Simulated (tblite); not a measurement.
# triplet CH6F2Si2 at 3 levels

Aim: a comparison of 3 runs (IPEA1-xTB, GFN2-xTB, GFN1-xTB) of triplet CH6F2Si2. 

The calculation is run with tblite 0.8.0.

23 further runs of the same task are left out: 23 set aside as unsound or not needed.

## Step 1: The system as given

CH6F2Si2 has 11 atoms, charge 0, and is taken as a triplet. SMILES of the parent species: `C[SiH](F)[SiH2]F`. Geometry: relaxed at PBE0-D4/def2-TZVP. This is one conformer, not always the lowest. That shape belongs to the parent species and isn't relaxed for this state.

Bond lengths: C1–Si2 1.858 Å, Si2–F3 1.611 Å, Si2–Si4 2.356 Å, Si4–F5 1.611 Å, C1–H6 1.092 Å, C1–H7 1.093 Å, C1–H8 1.094 Å, Si2–H9 1.488 Å, Si4–H10 1.486 Å, Si4–H11 1.488 Å. Some angles: C1–Si2–F3 109.4°, C1–Si2–Si4 112.1°, F3–Si2–Si4 106.9°, Si2–Si4–F5 107.7°, C1–Si2–H9 110.5°, F3–Si2–H9 107.1°, Si4–Si2–H9 110.7°, Si2–C1–H6 111.3°, Si2–C1–H7 110.9°, Si2–C1–H8 109.7°.

## Step 2: Energy and forces at IPEA1-xTB (run 1)

File molecule.xyz:

```xyz
11

C     -1.172300    -0.839300     0.962300
Si     0.466800     0.003600     0.729000
F      1.654500    -1.044300     1.022200
Si     0.760000     0.771600    -1.478500
F     -0.457100     1.771400    -1.814600
H     -1.281100    -1.689700     0.285600
H     -1.285000    -1.195600     1.988900
H     -1.982400    -0.134000     0.754700
H      0.620900     1.121300     1.699400
H      2.029400     1.521500    -1.666500
H      0.711500    -0.343500    -2.462100
```

File job.py:

```python
import json
import numpy as np
from ase.io import read
from tblite.ase import TBLite
from ase.units import kJ, mol as mol_
from ase.units import Debye

molecule = read("molecule.xyz")
start = molecule.get_positions()

molecule.calc = TBLite(
    method="IPEA1-xTB",
    multiplicity=3,
    accuracy=0.1,
    spin_polarization=1.0,
)
print(f"Potential energy: {molecule.get_potential_energy() / (kJ / mol_):.6f} kJ/mol")
print(f"Dipole: {np.linalg.norm(molecule.get_dipole_moment()) / Debye:.4f} D")
for a, q in zip(molecule, molecule.get_charges()):
    print(f"{a.symbol}{a.index + 1} {q:+.4f}")
print("Forces (eV/angstrom):")
for a, F in zip(molecule, molecule.get_forces()):
    print(f"{a.symbol:<2} {F[0]:11.6f} {F[1]:11.6f} {F[2]:11.6f}")
json.dump(dict(energy=molecule.get_potential_energy(), forces=molecule.get_forces().tolist(), dipole=molecule.get_dipole_moment().tolist(), charges=molecule.get_charges().tolist(),
               symbols=molecule.get_chemical_symbols(), start=start.tolist(), final=molecule.positions.tolist()), open("results.json", "w"))
```

On the command line:

```
$ python job.py
```

Output:

```text
------------------------------------------------------------
  cycle        total energy    energy error   density error
------------------------------------------------------------
      1     -20.28137404353  -2.0426578E+01   3.5864469E-01
      2     -20.37446297978  -9.3088936E-02   2.1770229E-01
      3     -20.19367378333   1.8078920E-01   1.4377477E-01
      4     -20.35587123865  -1.6219746E-01   6.2062981E-02
      5     -20.40980557916  -5.3934341E-02   2.8982030E-02
      6     -20.41047761610  -6.7203694E-04   2.3073757E-02
      7     -20.41148984950  -1.0122334E-03   1.4878982E-02
      8     -20.41231876671  -8.2891721E-04   5.9218271E-03
      9     -20.41243103232  -1.1226562E-04   1.4745146E-03
     10     -20.41243683821  -5.8058875E-06   2.6396925E-04
     11     -20.41243684719  -8.9827523E-09   1.7899248E-04
     12     -20.41243692245  -7.5251911E-08   5.3848038E-05
     13     -20.41243693931  -1.6867840E-08   1.0802369E-05
     14     -20.41243693943  -1.1831247E-10   5.5787465E-06
     15     -20.41243693947  -3.6877168E-11   8.2664889E-07
------------------------------------------------------------

 total:                                   0.040 sec
Potential energy: -53592.845811 kJ/mol
Dipole: 2.0652 D
C1 -0.0876
Si2 +0.2459
F3 -0.1884
Si4 +0.2125
F5 -0.1873
H6 +0.0368
H7 +0.0411
H8 +0.0378
H9 -0.0343
H10 -0.0344
H11 -0.0420
Forces (eV/angstrom):
C    -0.614981   -0.015683   -0.416239
Si    1.504670    2.143238   -0.429333
F     0.175442   -0.033394    0.546413
Si    1.267013   -0.820035    0.222360
F    -0.452963   -0.000933   -0.452464
H    -0.291646   -0.213766    0.080381
H    -0.045264   -0.156516    0.049335
H    -0.367731   -0.230594    0.058605
H     0.215821   -1.032867   -0.480784
H    -1.003894   -0.706435    0.457207
H    -0.386467    1.066983    0.364519
```

Wall time 1.5 s (1 thread of Intel Xeon at 2.50GHz (Skylake/Cascade Lake), shared host); peak memory 0.091 GiB.

## Step 3: Energy and forces at GFN2-xTB (run 2)

File script.py:

```python
import json
import numpy as np
from tblite.interface import Calculator
from tblite.interface import symbols_to_numbers

geometry = """
C     -1.172300    -0.839300     0.962300
Si     0.466800     0.003600     0.729000
F      1.654500    -1.044300     1.022200
Si     0.760000     0.771600    -1.478500
F     -0.457100     1.771400    -1.814600
H     -1.281100    -1.689700     0.285600
H     -1.285000    -1.195600     1.988900
H     -1.982400    -0.134000     0.754700
H      0.620900     1.121300     1.699400
H      2.029400     1.521500    -1.666500
H      0.711500    -0.343500    -2.462100
"""
lines = [l.split() for l in geometry.strip().splitlines()]
symbols = [l[0] for l in lines]
numbers = np.array(symbols_to_numbers(symbols))
positions = np.array([l[1:4] for l in lines], float) / 0.5291772

xtb = Calculator("GFN2-xTB", numbers, positions, charge=0, uhf=2)
xtb.set("verbosity", 0)
xtb.set("accuracy", 0.1)
sp = xtb.singlepoint()

print(f"total energy: {sp.get('energy'):.8f} Eh")
eps = np.atleast_2d(sp.get("orbital-energies")) * 27.211386
occ = np.atleast_2d(sp.get("orbital-occupations"))
filled = occ.sum(axis=0) if eps.shape[0] == 1 else occ[0]
homo = np.nonzero(filled > 0.5)[0].max()
print("  MO   occupation   energy/eV")
for i in range(max(0, homo - 4), min(eps.shape[1], homo + 5)):
    print(f"{i + 1:4d} {filled[i]:10.4f} {eps[0, i]:12.4f}")
mu = sp.get("dipole") * 2.541746
print(f"Dipole moment: {np.linalg.norm(mu):.4f} D, components " + " ".join(f"{c:.4f}" for c in mu))
q = sp.get("charges")
g = sp.get("gradient")
print("atom     charge      dE/dx        dE/dy        dE/dz   (Eh/bohr)")
for i, s in enumerate(symbols):
    print(f"{s:<2}{i + 1:<3} {q[i]:9.4f} {g[i, 0]:12.7f} {g[i, 1]:12.7f} {g[i, 2]:12.7f}")
print(f"gradient norm {np.linalg.norm(g):.6f} Eh/bohr")
out = {k: np.asarray(sp.get(k)).tolist() for k in ("energy", "gradient", "charges", "dipole", "orbital-energies", "orbital-occupations")}
out.update(symbols=symbols, positions=(positions * 0.529177210903).tolist())
json.dump(out, open("results.json", "w"))
```

On the command line:

```
$ python script.py
```

Output:

```text
total energy: -18.07413312 Eh
  MO   occupation   energy/eV
  13     2.0000     -13.0328
  14     2.0000     -11.6245
  15     2.0000     -11.4707
  16     1.0000      -9.9170
  17     0.9999      -5.4712
  18     0.0001      -5.0050
  19     0.0000      -4.3864
  20     0.0000      -4.0088
  21     0.0000      -3.1716
Dipole moment: 1.2546 D, components -0.9752 -0.4448 0.6519
atom     charge      dE/dx        dE/dy        dE/dz   (Eh/bohr)
C 1     -0.1900    0.0174406    0.0109316    0.0037527
Si2      0.4417    0.0066765   -0.0446437    0.0046724
F 3     -0.2682   -0.0100387    0.0077252   -0.0039926
Si4      0.3944   -0.0439603    0.0282988    0.0004748
F 5     -0.2694    0.0129630   -0.0065813    0.0032971
H 6      0.0316    0.0021543   -0.0015728   -0.0041168
H 7      0.0328   -0.0012621   -0.0006019    0.0050816
H 8      0.0331   -0.0021833    0.0067565   -0.0021294
H 9     -0.0607   -0.0087869    0.0094214    0.0000405
H 10    -0.0795    0.0135716   -0.0020500   -0.0070321
H 11    -0.0657    0.0134252   -0.0076839   -0.0000483
gradient norm 0.079870 Eh/bohr
```

Run time: 0.42 s. Hardware: 1 thread of Intel Xeon at 2.50GHz (Skylake/Cascade Lake), shared host.

## Step 4: Energy and gradient at GFN1-xTB (run 3)

File job.py:

```python
import json
import numpy as np
from tblite.interface import Calculator

symbols = ["C", "Si", "F", "Si", "F", "H", "H", "H", "H", "H", "H"]
numbers = np.array([6, 14, 9, 14, 9, 1, 1, 1, 1, 1, 1])
positions = np.array([  # bohr
    [-2.215326, -1.586047, 1.818483],
    [0.882124, 0.006803, 1.377610],
    [3.126552, -1.973441, 1.931678],
    [1.436192, 1.458113, -2.793960],
    [-0.863794, 3.347461, -3.429097],
    [-2.420928, -3.193070, 0.539706],
    [-2.428298, -2.259357, 3.758476],
    [-3.746193, -0.253223, 1.426176],
    [1.173331, 2.118950, 3.211401],
    [3.835010, 2.875218, -3.149229],
    [1.344540, -0.649121, -4.652695],
])

calc = Calculator("GFN1-xTB", numbers, positions, charge=0, uhf=2)
calc.set("accuracy", 0.1)
result = calc.singlepoint()

print(f"E(total): {result.get('energy') * 2625.4996:.8f} kJ/mol")
eps = np.atleast_2d(result.get("orbital-energies")) * 27.211386
occ = np.atleast_2d(result.get("orbital-occupations"))
filled = occ.sum(axis=0) if eps.shape[0] == 1 else occ[0]
homo = np.nonzero(filled > 0.5)[0].max()
print(f"HOMO {eps[0, homo]:.4f} eV")
if homo + 1 < eps.shape[1]:
    print(f"LUMO {eps[0, homo + 1]:.4f} eV, gap {eps[0, homo + 1] - eps[0, homo]:.4f} eV")
mu = result.get("dipole") * 2.541746
print(f"Dipole moment: {np.linalg.norm(mu):.4f} D, components " + " ".join(f"{c:.4f}" for c in mu))
q = result.get("charges")
g = result.get("gradient")
print("atom     charge      dE/dx        dE/dy        dE/dz   (Eh/bohr)")
for i, s in enumerate(symbols):
    print(f"{s:<2}{i + 1:<3} {q[i]:9.4f} {g[i, 0]:12.7f} {g[i, 1]:12.7f} {g[i, 2]:12.7f}")
print(f"gradient norm {np.linalg.norm(g):.6f} Eh/bohr")
out = {k: np.asarray(result.get(k)).tolist() for k in ("energy", "gradient", "charges", "dipole", "orbital-energies", "orbital-occupations")}
out.update(symbols=symbols, positions=(positions * 0.529177210903).tolist())
json.dump(out, open("results.json", "w"))
```

On the command line:

```
$ python job.py
```

Output:

```text
------------------------------------------------------------
  cycle        total energy    energy error   density error
------------------------------------------------------------
      1     -19.26789242568  -1.9380125E+01   5.1231091E-01
      2     -19.33317890938  -6.5286484E-02   3.0521492E-01
      3     -19.33376179400  -5.8288462E-04   4.5500051E-02
      4     -19.33436148544  -5.9969144E-04   1.1892699E-02
      5     -19.33450839280  -1.4690736E-04   5.8475489E-03
      6     -19.33457756907  -6.9176273E-05   1.0603593E-03
      7     -19.33457877289  -1.2038177E-06   3.2951983E-04
      8     -19.33457882116  -4.8268429E-08   5.9745672E-05
      9     -19.33457882326  -2.1038780E-09   1.8568897E-05
     10     -19.33457882419  -9.2656549E-10   3.5863534E-06
     11     -19.33457882421  -2.7828406E-11   1.7596075E-06
------------------------------------------------------------

 total:                                   0.022 sec
E(total): -50762.92896914 kJ/mol
HOMO -6.0141 eV
LUMO -5.7354 eV, gap 0.2787 eV
Dipole moment: 1.7535 D, components -1.3908 -0.6902 0.8148
atom     charge      dE/dx        dE/dy        dE/dz   (Eh/bohr)
C 1     -0.1517    0.0151368    0.0076228    0.0029599
Si2      0.3354   -0.0191351   -0.0366234    0.0158402
F 3     -0.2557   -0.0059558    0.0074386   -0.0126763
Si4      0.2961   -0.0208027    0.0161480   -0.0096437
F 5     -0.2538    0.0098985   -0.0064517    0.0118922
H 6      0.0531    0.0044084    0.0024837   -0.0016496
H 7      0.0562    0.0009774    0.0022850    0.0002124
H 8      0.0430    0.0031030    0.0043074   -0.0012883
H 9     -0.0396   -0.0067162    0.0099051    0.0018211
H 10    -0.0389    0.0106054    0.0027783   -0.0056879
H 11    -0.0443    0.0084802   -0.0098940   -0.0017801
gradient norm 0.064108 Eh/bohr
```

Run time: 0.42 s. Hardware: 1 thread of Intel Xeon at 2.50GHz (Skylake/Cascade Lake), shared host.

## Step 5: Overview of the runs

```csv
run,level,spin polarization,energy (Eh),dipole moment (D),largest force (eV/Å),wall time
1,IPEA1-xTB,1,-20.412437,2.07,2.654,1.5 s
2,GFN2-xTB,–,-18.074133,1.25,2.689,0.42 s
3,GFN1-xTB,–,-19.334579,1.75,2.276,0.42 s
```

## Step 6: Results

| quantity | value |
| --- | --- |
| run 3: total energy | -19.33458 Eh |
| run 3: dipole moment | 1.75 D |
| run 3: HOMO energy (as the program lists it) | -6.01 eV |
| run 3: LUMO energy (as the program lists it) | -5.74 eV |
| run 3: largest force on an atom | 2.276 eV/Å |

The dipole moment (its size) runs from 1.25 D (GFN2-xTB) to 2.07 D (IPEA1-xTB). Force-field and semi-empirical energies have zeros of their own, so their totals don't compare. All runs together took 2.3 s, the longest 1.5 s.
